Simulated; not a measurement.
# PC3: from a guess to a relaxed structure, part 2 of 3

Where does this trial cell of PC3 go when cell and atoms are let free?

DFT PBE, scalar-relativistic, plane waves, PAW.

## 4. Coarse relaxation

Input file input.yaml:

```yaml
crystal:
  lattice:
    - [3.64397813, 0.0, 0.0]
    - [0.0, 3.64397813, 0.0]
    - [0.0, 0.0, 3.64397813]
  atoms:
    - { symbol: P, position: [0.0, 0.0, 0.0] }
    - { symbol: C, position: [0.0, 0.5, 0.5] }
    - { symbol: C, position: [0.5, 0.0, 0.5] }
    - { symbol: C, position: [0.5, 0.5, 0.0] }
basis:
  ecutwfc: 420
kpoints:
  mp_grid: { grid: [6, 6, 6] }
hamiltonian:
  xc: pbe
scf:
  occupations: { method: gaussian, width: 0.1 }
  lower_state_search: "off"
output:
  forces: true
  stress: true
  eigenvalues: true
relax:
  adjacent_minimum: "off"
  f_tol: 0.04
  max_steps: 70
  cell: { stress_tol: 0.4 }
```

The run is started by

```console
$ dft run input.yaml --threads 1 --pin off --max-ram 2560MiB --backend cpu --events-out ev --progress --plain --runs-dir out
```

Standard output:

```text
Warning: RAYON_NUM_THREADS=1 ignored (pool sized by the plan → 1); use --threads N
Engine: dft, x86_64-unknown-linux-gnu
Pseudopotentials: kind: paw
Pseudopotential: P, paw, valence charge 5, recommended cutoff 420 eV (normal), P.paw
Pseudopotential: C, paw, valence charge 4, recommended cutoff 420 eV (normal), C.paw
Functional definition: PBE
  parameter kappa = 0.804
  parameter beta = 0.06672455060314922
  exchange = pbe_x(kappa = kappa, mu = beta*pi^2/3)
  correlation = pbe_c(beta = beta)
Crystal: 4 atoms, lattice volume = 48.387 Å³
Basis set: ecut = 420 eV, 949 PW (Γ), exchange–correlation on 50×50×50 points (8 copies of the dense FFT grid, shifted against one another)
Bands: 13, of which v1, the nominal top of the filled ones, is band 9 counted from 1 (8 counted from 0)
Symmetry: 48 space group operations
Space group: Pm-3m (ITA 221), of the structure as read, at distance tolerance 3.6e-5 Å
k-points: 20 of 216
Non-local potential: P, projectors of the file, l = 0: 2, l = 1: 2, l = 2: 2
Non-local potential: C, projectors of the file, l = 0: 2, l = 1: 2, l = 2: 1
PAW form: soft (Blöchl's): semilocal exchange-correlation on the pseudo side does not see the compensation charge
PAW one-centre angular grid: P, 110 points (default); XC on 64 Gauss nodes
PAW one-centre angular grid: C, 110 points (default); XC on 64 Gauss nodes
Initial density: superposition of atomic densities (neutral atoms: chi_scale 0, normalization atom), corrected by the library's trained network
Initial wavefunctions: pseudopotential atomic-orbital guess
Functional: x = pbe(κ = 0.804, μ = 0.2195149727645171), c = pbe(β = 0.06672455060314922)
SCF iter   1: F=—  HF=-1493.114385 eV  |F-HF|=—  |Δ(HF+E_count)|=         —  Δρ=2.90e-3  dr2=6.43e-3  ethr=1.77e-3  ⟨swp⟩=6.2  Hψ=1597  notcnv=0
preconditioner: auto → none  [metal: Δε(μ)=0.074 eV  Ē_g=7.542 eV  σ=0.100 eV  W_gap=0.39  n_scr=6 (ndim 8)  ℏωp=22.0 eV  f_vac=0.000  D(μ)=2.79/eV (n_scr^D=26)  sad-step TF]
SCF iter   2: F=—  HF=-1493.112274 eV  |F-HF|=—  |Δ(HF+E_count)|=   2.11e-3  Δρ=1.92e-3  dr2=3.39e-3  ethr=3.78e-5  ⟨swp⟩=1.8  Hψ=505  notcnv=0  defer=2
SCF iter   3: F=—  HF=-1493.112011 eV  |F-HF|=—  |Δ(HF+E_count)|=   2.63e-4  Δρ=3.39e-4  dr2=3.88e-5  ethr=2.00e-5  ⟨swp⟩=2.6  Hψ=418  notcnv=0  defer=2
SCF iter   4: F=—  HF=-1493.111975 eV  |F-HF|=—  |Δ(HF+E_count)|=   3.62e-5  Δρ=9.62e-5  dr2=2.40e-6  ethr=2.28e-7  ⟨swp⟩=2.6  Hψ=397  notcnv=0  defer=2
iter 5 did not close the SCF: its close was put off for the readings that it lacked (scf_convergence_deferred on its scf_iter line)
SCF iter   5: F=-1493.111978 eV  HF=-1493.111978 eV  |F-HF|=3.59e-8  |Δ(HF+E_count)|=   3.44e-6  Δρ=1.78e-5  dr2=9.26e-8  ethr=1.41e-8  ⟨swp⟩=2.0  Hψ=425  notcnv=0  defer=2
SCF iter   6: F=-1493.111978 eV  HF=-1493.111978 eV  |F-HF|=1.95e-9  |Δ(HF+E_count)|=   1.60e-8  Δρ=1.87e-6  dr2=2.64e-9  ethr=5.44e-10  ⟨swp⟩=5.1  Hψ=1386  notcnv=0
SCF 1 converged in 6 iterations: F = -1493.111978 eV  dr2 = 2.64e-9
relax step   1: F+E_penalty+E_count = -1493.11197818 eV  Δ(F+E_penalty+E_count) = +0.000e0 eV  max|allowed force component| = 3.653e-30 eV/Å  Δτ_max = 0.0000 Å  P = -24.624 GPa  Ω = 48.387 Å³  (6 SCF iters, dr2 threshold 1.00e-7 eV, accepted)
Crystal: 4 atoms, lattice volume = 41.650 Å³
Basis set: ecut = 420 eV, 799 PW (Γ), exchange–correlation on 50×50×50 points (8 copies of the dense FFT grid, shifted against one another)
Initial density: handed on by an earlier stage of this run
Initial wavefunctions: those handed on with the density
iter 1 solved again at ethr=2.60e-4 eV; its pass at ethr=3.10e-3 eV (dr2=4.42e-2 eV) is discarded
SCF iter   1: F=—  HF=-1494.049346 eV  |F-HF|=—  |Δ(HF+E_count)|=         —  Δρ=8.82e-3  dr2=4.42e-2  ethr=2.60e-4  ⟨swp⟩=1.1  Hψ=2115  notcnv=0
preconditioner: auto → none  [metal: Δε(μ)=0.046 eV  Ē_g=8.223 eV  σ=0.100 eV  W_gap=0.25  n_scr=6 (ndim 8)  ℏωp=23.7 eV  f_vac=0.000  D(μ)=2.86/eV (n_scr^D=26)]
SCF iter   2: F=—  HF=-1494.039794 eV  |F-HF|=—  |Δ(HF+E_count)|=   9.55e-3  Δρ=2.23e-3  dr2=2.09e-3  ethr=2.60e-4  ⟨swp⟩=2.4  Hψ=386  notcnv=0
SCF iter   3: F=—  HF=-1494.039628 eV  |F-HF|=—  |Δ(HF+E_count)|=   1.67e-4  Δρ=4.84e-4  dr2=5.02e-5  ethr=1.23e-5  ⟨swp⟩=2.5  Hψ=407  notcnv=0
SCF iter   4: F=—  HF=-1494.039664 eV  |F-HF|=—  |Δ(HF+E_count)|=   3.62e-5  Δρ=6.02e-5  dr2=9.81e-7  ethr=2.95e-7  ⟨swp⟩=2.1  Hψ=426  notcnv=0
iter 5 did not close the SCF: its close was put off for the readings that it lacked (scf_convergence_deferred on its scf_iter line)
SCF iter   5: F=-1494.039665 eV  HF=-1494.039665 eV  |F-HF|=3.40e-8  |Δ(HF+E_count)|=   6.38e-7  Δρ=7.50e-6  dr2=4.35e-8  ethr=5.77e-9  ⟨swp⟩=2.8  Hψ=439  notcnv=0
SCF iter   6: F=-1494.039665 eV  HF=-1494.039665 eV  |F-HF|=2.00e-11  |Δ(HF+E_count)|=   7.54e-9  Δρ=7.27e-7  dr2=9.95e-11  ethr=2.56e-10  ⟨swp⟩=2.8  Hψ=1012  notcnv=0
SCF 2 converged in 6 iterations: F = -1494.039665 eV  dr2 = 9.95e-11
relax step   2: F+E_penalty+E_count = -1494.03966463 eV  Δ(F+E_penalty+E_count) = -9.277e-1 eV  max|allowed force component| = 8.012e-31 eV/Å  Δτ_max = 0.0000 Å  P = -18.026 GPa  Ω = 41.650 Å³  energy of the carried Pulay correction = +1.108e-2 eV  (6 SCF iters, dr2 threshold 4.00e-7 eV, accepted)
Crystal: 4 atoms, lattice volume = 35.569 Å³
Basis set: ecut = 420 eV, 739 PW (Γ), exchange–correlation on 50×50×50 points (8 copies of the dense FFT grid, shifted against one another)
iter 1 solved again at ethr=1.34e-4 eV; its pass at ethr=3.10e-3 eV (dr2=2.27e-2 eV) is discarded
SCF iter   1: F=—  HF=-1494.507439 eV  |F-HF|=—  |Δ(HF+E_count)|=         —  Δρ=8.18e-3  dr2=2.26e-2  ethr=1.34e-4  ⟨swp⟩=1.0  Hψ=2033  notcnv=0
preconditioner: auto → none  [metal: Δε(μ)=0.089 eV  Ē_g=9.154 eV  σ=0.100 eV  W_gap=0.46  n_scr=6 (ndim 8)  ℏωp=25.7 eV  f_vac=0.000  D(μ)=1.85/eV (n_scr^D=18)]
SCF iter   2: F=—  HF=-1494.502779 eV  |F-HF|=—  |Δ(HF+E_count)|=   4.66e-3  Δρ=2.64e-3  dr2=2.16e-3  ethr=1.33e-4  ⟨swp⟩=2.1  Hψ=412  notcnv=0
SCF iter   3: F=—  HF=-1494.502656 eV  |F-HF|=—  |Δ(HF+E_count)|=   1.24e-4  Δρ=3.83e-4  dr2=2.45e-5  ethr=1.27e-5  ⟨swp⟩=2.4  Hψ=417  notcnv=0
SCF iter   4: F=—  HF=-1494.502690 eV  |F-HF|=—  |Δ(HF+E_count)|=   3.41e-5  Δρ=3.43e-5  dr2=5.19e-7  ethr=1.44e-7  ⟨swp⟩=2.2  Hψ=434  notcnv=0
iter 5 did not close the SCF: its close was put off for the readings that it lacked (scf_convergence_deferred on its scf_iter line)
SCF iter   5: F=-1494.502690 eV  HF=-1494.502690 eV  |F-HF|=5.10e-9  |Δ(HF+E_count)|=   8.74e-8  Δρ=6.46e-6  dr2=1.16e-8  ethr=3.05e-9  ⟨swp⟩=2.5  Hψ=407  notcnv=0
SCF iter   6: F=-1494.502690 eV  HF=-1494.502690 eV  |F-HF|=1.80e-11  |Δ(HF+E_count)|=  2.58e-10  Δρ=5.56e-7  dr2=5.36e-11  ethr=6.82e-11  ⟨swp⟩=1.3  Hψ=797  notcnv=0
SCF 3 converged in 6 iterations: F = -1494.502690 eV  dr2 = 5.36e-11
relax step   3: F+E_penalty+E_count = -1494.50268989 eV  Δ(F+E_penalty+E_count) = -4.630e-1 eV  max|allowed force component| = 1.111e-29 eV/Å  Δτ_max = 0.0000 Å  P = -3.178 GPa  Ω = 35.569 Å³  energy of the carried Pulay correction = +2.261e-2 eV  (6 SCF iters, dr2 threshold 4.00e-7 eV, accepted)
Crystal: 4 atoms, lattice volume = 34.587 Å³
Basis set: ecut = 420 eV, 691 PW (Γ), exchange–correlation on 50×50×50 points (8 copies of the dense FFT grid, shifted against one another)
iter 1 solved again at ethr=8.29e-6 eV; its pass at ethr=3.10e-3 eV (dr2=1.41e-3 eV) is discarded
SCF iter   1: F=—  HF=-1494.512255 eV  |F-HF|=—  |Δ(HF+E_count)|=         —  Δρ=2.05e-3  dr2=1.30e-3  ethr=8.29e-6  ⟨swp⟩=1.9  Hψ=1766  notcnv=0
preconditioner: auto → none  [insulator: Δε(μ)=0.140 eV  Ē_g=9.343 eV  σ=0.100 eV  W_gap=0.67  n_scr=6 (ndim 8)  ℏωp=26.0 eV  f_vac=0.000  D(μ)=1.66/eV (n_scr^D=18)  ε∞_Penn≈8.8]
SCF iter   2: F=—  HF=-1494.511941 eV  |F-HF|=—  |Δ(HF+E_count)|=   3.14e-4  Δρ=6.39e-4  dr2=1.22e-4  ethr=7.64e-6  ⟨swp⟩=2.1  Hψ=411  notcnv=0
SCF iter   3: F=—  HF=-1494.511933 eV  |F-HF|=—  |Δ(HF+E_count)|=   8.06e-6  Δρ=8.29e-5  dr2=1.14e-6  ethr=7.15e-7  ⟨swp⟩=2.5  Hψ=425  notcnv=0
iter 4 did not close the SCF: its close was put off for the readings that it lacked (scf_convergence_deferred on its scf_iter line)
SCF iter   4: F=-1494.511934 eV  HF=-1494.511934 eV  |F-HF|=4.11e-9  |Δ(HF+E_count)|=   1.07e-6  Δρ=5.24e-6  dr2=8.54e-9  ethr=6.68e-9  ⟨swp⟩=2.3  Hψ=438  notcnv=0
iter 5 did not close the SCF: its close was put off for the readings that it lacked (scf_convergence_deferred on its scf_iter line)
SCF iter   5: F=-1494.511934 eV  HF=-1494.511934 eV  |F-HF|=5.59e-11  |Δ(HF+E_count)|=  6.48e-11  Δρ=8.80e-7  dr2=8.61e-11  ethr=5.02e-11  ⟨swp⟩=2.6  Hψ=429  notcnv=0
SCF iter   6: F=-1494.511934 eV  HF=-1494.511934 eV  |F-HF|=1.36e-12  |Δ(HF+E_count)|=  6.98e-11  Δρ=1.21e-7  dr2=2.44e-12  ethr=1.00e-12  ⟨swp⟩=1.0  Hψ=771  notcnv=0
SCF 4 converged in 6 iterations: F = -1494.511934 eV  dr2 = 2.44e-12
relax step   4: F+E_penalty+E_count = -1494.51193377 eV  Δ(F+E_penalty+E_count) = -9.244e-3 eV  max|allowed force component| = 1.315e-30 eV/Å  Δτ_max = 0.0000 Å  P = +0.938 GPa  Ω = 34.587 Å³  energy of the carried Pulay correction = +2.464e-2 eV  (6 SCF iters, dr2 threshold 4.00e-7 eV, accepted)
Crystal: 4 atoms, lattice volume = 34.794 Å³
iter 1 solved again at ethr=4.39e-7 eV; its pass at ethr=3.10e-3 eV (dr2=7.47e-5 eV) is discarded
SCF iter   1: F=—  HF=-1494.512121 eV  |F-HF|=—  |Δ(HF+E_count)|=         —  Δρ=4.66e-4  dr2=6.91e-5  ethr=4.39e-7  ⟨swp⟩=2.2  Hψ=1743  notcnv=0
preconditioner: auto → none  [insulator: Δε(μ)=0.147 eV  Ē_g=9.310 eV  σ=0.100 eV  W_gap=0.70  n_scr=6 (ndim 8)  ℏωp=26.0 eV  f_vac=0.000  D(μ)=1.52/eV (n_scr^D=18)  ε∞_Penn≈8.8]
SCF iter   2: F=—  HF=-1494.512113 eV  |F-HF|=—  |Δ(HF+E_count)|=   8.31e-6  Δρ=1.41e-4  dr2=6.08e-6  ethr=4.07e-7  ⟨swp⟩=2.2  Hψ=412  notcnv=0
iter 3 did not close the SCF: its close was put off for the readings that it lacked (scf_convergence_deferred on its scf_iter line)
SCF iter   3: F=-1494.512112 eV  HF=-1494.512112 eV  |F-HF|=5.07e-8  |Δ(HF+E_count)|=   9.16e-7  Δρ=1.87e-5  dr2=5.70e-8  ethr=3.58e-8  ⟨swp⟩=2.5  Hψ=421  notcnv=0
iter 4 did not close the SCF: its close was put off for the readings that it lacked (scf_convergence_deferred on its scf_iter line)
SCF iter   4: F=-1494.512112 eV  HF=-1494.512112 eV  |F-HF|=1.19e-10  |Δ(HF+E_count)|=   5.30e-8  Δρ=1.37e-6  dr2=5.38e-10  ethr=3.35e-10  ⟨swp⟩=2.3  Hψ=431  notcnv=0
iter 5 did not close the SCF: its close was put off for the readings that it lacked (scf_convergence_deferred on its scf_iter line)
SCF iter   5: F=-1494.512112 eV  HF=-1494.512112 eV  |F-HF|=3.87e-12  |Δ(HF+E_count)|=  7.87e-11  Δρ=2.15e-7  dr2=4.88e-12  ethr=3.17e-12  ⟨swp⟩=2.7  Hψ=448  notcnv=0
SCF iter   6: F=-1494.512112 eV  HF=-1494.512112 eV  |F-HF|=6.82e-13  |Δ(HF+E_count)|=  4.77e-12  Δρ=2.63e-8  dr2=1.20e-13  ethr=1.00e-12  ⟨swp⟩=1.0  Hψ=600  notcnv=0
SCF 5 converged in 6 iterations: F = -1494.512112 eV  dr2 = 1.20e-13
relax step   5: F+E_penalty+E_count = -1494.51211206 eV  Δ(F+E_penalty+E_count) = -1.783e-4 eV  max|allowed force component| = 2.630e-30 eV/Å  Δτ_max = 0.0000 Å  P = +0.009 GPa  Ω = 34.794 Å³  energy of the carried Pulay correction = +2.420e-2 eV  (6 SCF iters, dr2 threshold 4.00e-7 eV, accepted)
Basis set: ecut = 420 eV, 691 PW (Γ), exchange–correlation on 48×48×48 points (8 copies of the dense FFT grid, shifted against one another)
Initial wavefunctions: pseudopotential atomic-orbital guess (no wavefunctions were taken with the density)
iter 1 solved again at ethr=1.43e-7 eV; its pass at ethr=3.10e-3 eV (dr2=2.43e-5 eV) is discarded
SCF iter   1: F=—  HF=-1494.505122 eV  |F-HF|=—  |Δ(HF+E_count)|=         —  Δρ=5.08e-4  dr2=1.37e-5  ethr=1.43e-7  ⟨swp⟩=3.1  Hψ=2295  notcnv=0
preconditioner: auto → none  [insulator: Δε(μ)=0.147 eV  Ē_g=9.310 eV  σ=0.100 eV  W_gap=0.70  n_scr=6 (ndim 8)  ℏωp=26.0 eV  f_vac=0.000  D(μ)=1.53/eV (n_scr^D=18)  ε∞_Penn≈8.8]
SCF iter   2: F=—  HF=-1494.505139 eV  |F-HF|=—  |Δ(HF+E_count)|=   1.71e-5  Δρ=2.51e-4  dr2=2.61e-6  ethr=8.08e-8  ⟨swp⟩=2.1  Hψ=425  notcnv=0
SCF iter   3: F=—  HF=-1494.505154 eV  |F-HF|=—  |Δ(HF+E_count)|=   1.44e-5  Δρ=3.05e-5  dr2=4.01e-8  ethr=1.53e-8  ⟨swp⟩=2.0  Hψ=418  notcnv=0
SCF iter   4: F=—  HF=-1494.505150 eV  |F-HF|=—  |Δ(HF+E_count)|=   3.64e-6  Δρ=1.65e-6  dr2=2.12e-10  ethr=2.36e-10  ⟨swp⟩=2.0  Hψ=427  notcnv=0
iter 5 did not close the SCF: its close was put off for the readings that it lacked (scf_convergence_deferred on its scf_iter line)
SCF iter   5: F=-1494.505150 eV  HF=-1494.505150 eV  |F-HF|=2.27e-12  |Δ(HF+E_count)|=  3.49e-10  Δρ=2.13e-7  dr2=7.71e-12  ethr=1.25e-12  ⟨swp⟩=2.1  Hψ=420  notcnv=0
SCF iter   6: F=-1494.505150 eV  HF=-1494.505150 eV  |F-HF|=4.55e-13  |Δ(HF+E_count)|=  4.09e-12  Δρ=1.53e-8  dr2=7.97e-14  ethr=1.00e-12  ⟨swp⟩=1.1  Hψ=638  notcnv=0
SCF 6 converged in 6 iterations: F = -1494.505150 eV  dr2 = 7.97e-14
relax step   6: F+E_penalty+E_count = -1494.50514995 eV  Δ(F+E_penalty+E_count) = +6.962e-3 eV  max|allowed force component| = 4.404e-30 eV/Å  Δτ_max = 0.0000 Å  P = -0.260 GPa  Ω = 34.794 Å³  stress off target by 2.60e-1 GPa  SCF on the basis re-selected at this cell (its energy is not comparable with the rows above)  (6 SCF iters)
basis re-selected at this cell: Δ(F+E_penalty+E_count) = +6.962e-3 eV, ΔP = -0.268 GPa vs the last step (what re-selecting the basis moved, of the pressure what is left beyond the Pulay correction that the steps carried, after the strain that the cell walked since its last selection, with what the two solves' SCF thresholds leave and, on support functions, any second-order correction that the steps lacked; it is no measure of the basis error at this ecutwfc). The dense FFT grid was sized anew with the basis: this SCF ran on 24×24×24 points, the steps before it on 25×25×25, so part of this shift can come from that change (see relax.cell in the input reference). This SCF's stress stands 2.60e-1 GPa from its target on what of the cell is left free (relax.cell.stress_tol is 4.00e-1 GPa) and its largest allowed force component is 4.40e-30 eV/Å (relax.f_tol is 4.00e-2 eV/Å): within both
SCF converged after 6 iterations
Free energy (F): -1494.505150 eV
Harris-Foulkes:  -1494.505150 eV  (|F-HF|=4.55e-13)
Internal energy: -1494.497471 eV  (E = F + TS)
E sigma→0 (E₀):  -1494.501311 eV
Entropy (-TS):   -0.007678 eV (-1.920 meV/atom)
Fermi energy:    11.441844 eV
--- Per-component energies (eV) ---
  E_band       = 72.724297
  E_kinetic    = 305.667486
  E_local      = -147.586228  (includes V_loc(G=0)·N_el)
  E_nonlocal   = 118.877667
  E_hartree    = 24.272488
  E_xc         = -200.539434
  E_vxc        = -232.876930  (∫ρ·V_xc dr)
  E_paw        = -860.910500  (= ΣΔE_a)
  E_vpaw       = -19.902681  (= ΣTr[D̂ρ^β])
  E_aug_tail   = 0.000007  (compensation charges beyond the density's cutoff)
  E_ewald      = -734.278957
  E_smearing   = -0.007678  (= −TS)
  E_closure    = -0.000000  (closes the sum)
  Σ components = -1494.505150   (vs F -1494.505150, Δ=0.00e0)
--- Forces (eV/Å), atoms counted from 1 ---
  atom   1  P      0.00000000    -0.00000000     0.00000000
  atom   2  C      0.00000000     0.00000000    -0.00000000
  atom   3  C      0.00000000    -0.00000000     0.00000000
  atom   4  C     -0.00000000     0.00000000     0.00000000
  max |Σ_I F_I| component: 7.63e-30 eV/Å
--- Stress (GPa, compression-positive) ---
       -0.259948       0.000000      -0.000000
        0.000000      -0.259948      -0.000000
       -0.000000      -0.000000      -0.259948
  P = ⅓ Tr σ = -0.2599 GPa (-2.599 kbar)
--- Band table (eV; the first three rows and the last of 20) ---
  k-point 0: bands = ["-6.9878", "4.4322", "4.4322", "4.5216", "4.5216", "4.5216", "6.3123", "12.4757", "12.4757", "12.4757", "13.8776", "13.8776", "13.8776"]
  k-point 1: bands = ["-6.6472", "1.3041", "4.6426", "4.8567", "4.8567", "5.7275", "8.7551", "11.5924", "11.6777", "11.6777", "13.0798", "13.6947", "13.6947"]
  k-point 2: bands = ["-5.6332", "-1.5824", "5.1741", "5.8510", "5.8510", "6.3084", "9.5563", "9.5563", "10.0592", "11.6145", "12.3357", "14.1900", "14.1900"]
  k-point 19: bands = ["1.3421", "1.3421", "1.3421", "1.7011", "2.3967", "2.3967", "2.3967", "3.7579", "15.9663", "15.9663", "15.9663", "16.4225", "16.4225"]
--- Relaxed structure (5 steps of the walk, 5 accepted, 1 SCFs on fresh bases) ---
  F+E_penalty+E_count = -1494.50514995 eV   max|allowed force component| = 4.404e-30 eV/Å   (the final SCF, on the basis selected at the relaxed cell)
  cell:  # Å, volume = 34.7944 Å³
    - [3.2646475830623047, -2.407412430484044e-33, 5.617295671129437e-34]
    - [-4.4617377044970966e-33, 3.2646475830623047, 2.5679065925163143e-34]
    - [4.814824860968089e-35, 2.5679065925163143e-34, 3.2646475830623047]
  atoms:
    - { symbol: P, position: [-3.1518749730886026e-35, 4.679639698037303e-36, 2.7527292341297227e-37] }
    - { symbol: C, position: [1.5277647249475081e-35, 0.49999999999999994, 0.49999999999999994] }
    - { symbol: C, position: [0.49999999999999994, -3.0280021575526276e-36, 0.49999999999999994] }
    - { symbol: C, position: [0.49999999999999994, 0.49999999999999994, 2.75272923413987e-37] }
```

Run time: 13 s. Hardware: 1 thread of Intel Xeon at 2.50GHz (Skylake/Cascade Lake), shared host; peak memory 0.32 GiB.

Step by step:

| step | E - E(step 1) (eV/cell) | largest force component (eV/Å) | pressure (GPa) | volume (Å³) |
| --- | --- | --- | --- | --- |
| 1 | 0.0000 | 0.0000 | -24.62 | 48.39 |
| 2 | -0.9277 | 0.0000 | -18.03 | 41.65 |
| 3 | -1.3907 | 0.0000 | -3.18 | 35.57 |
| 4 | -1.4000 | 0.0000 | 0.94 | 34.59 |
| 5 | -1.4001 | 0.0000 | 0.01 | 34.79 |
| 6 | -1.3932 | 0.0000 | -0.26 | 34.79 |

Step 1 is the start. Step 6 repeats the geometry before it on a plane-wave basis chosen anew for that cell, so its energy need not be comparable with the rows above.

|  | before | after | change |
| --- | --- | --- | --- |
| a (Å) | 3.644 | 3.265 | -10.4 % |
| b (Å) | 3.644 | 3.265 | -10.4 % |
| c (Å) | 3.644 | 3.265 | -10.4 % |
| volume (Å³/atom) | 12.10 | 8.70 | -28.1 % |
| shortest distance (Å) | 2.577 | 2.308 | -10.4 % |
| space group (0.01 Å) | Pm-3m | Pm-3m | same |

Forces and stress were held to the start's 48 operations: a distortion of lower symmetry was not tested.

## 5. Spin check on a coarse mesh

Input file input.yaml:

```yaml
crystal:
  lattice:
    - [3.2646475831, 0.0, 0.0]
    - [0.0, 3.2646475831, 0.0]
    - [0.0, 0.0, 3.2646475831]
  atoms:
    - { symbol: P, position: [0.0, 0.0, 0.0] }
    - { symbol: C, position: [0.0, 0.5, 0.5], spin: 1.0 }
    - { symbol: C, position: [0.5, 0.0, 0.5], spin: 1.0 }
    - { symbol: C, position: [0.5, 0.5, 0.0], spin: 1.0 }
basis:
  ecutwfc: 420
kpoints:
  mp_grid: { grid: [6, 6, 6] }
hamiltonian:
  xc: pbe
scf:
  occupations: { method: gaussian, width: 0.1 }
  lower_state_search: "off"
output:
  forces: true
  stress: true
  eigenvalues: true
  populations: true
magnetization:
  spin_polarized: true
```

The run is started by

```console
$ dft run input.yaml --threads 1 --pin off --max-ram 2560MiB --backend cpu --events-out ev --progress --plain --runs-dir out
```

Standard output, shortened:

```text
[...]
SCF converged after 17 iterations
Magnetization: -0.0000 μB (8.5000 up, 8.5000 down)
Absolute magnetization: 0.0000 μB (∫|ρ↑−ρ↓|, with the PAW one-centre terms)
Spin contamination: 0.0000 ħ² per cell (⟨S²⟩ above its minimum at these occupations)
[...]
--- Band table (eV; the first three rows and the last of 40) ---
  k-point 0 ↑: bands = ["-6.9878", "4.4322", "4.4322", "4.5216", "4.5216", "4.5216", "6.3123", "12.4757", "12.4757", "12.4757", "13.8776", "13.8776", "13.8776", "19.6933"]
[...]
--- Löwdin populations: 4 sites ---
  site symbol       q [e]    m [muB]
     0      P      3.9916    -0.0000
     1      C      4.2651    -0.0000
     2      C      4.2651    -0.0000
     3      C      4.2651    -0.0000
  spilling = 0.012539 (of n_electrons = 17.000000)
```

It took 5.6 s on 1 thread of Intel Xeon at 2.50GHz (Skylake/Cascade Lake), shared host; peak memory 0.3 GiB.

Per atom:

```csv
atom,Löwdin electrons
P1,3.99
C2,4.27
C3,4.27
C4,4.27
```

The Löwdin counts miss 0.21 of the 17 electrons, which the atomic orbitals do not span, so they are no charges.

The same cell is solved with trial moments on C. The largest site moment that stays is 0.00 μB and the cell's total 0.00 μB. The workflow keeps spin only above 0.25 μB on a site, so the next run goes without spin.

(Part 2 of 3 ends here.)
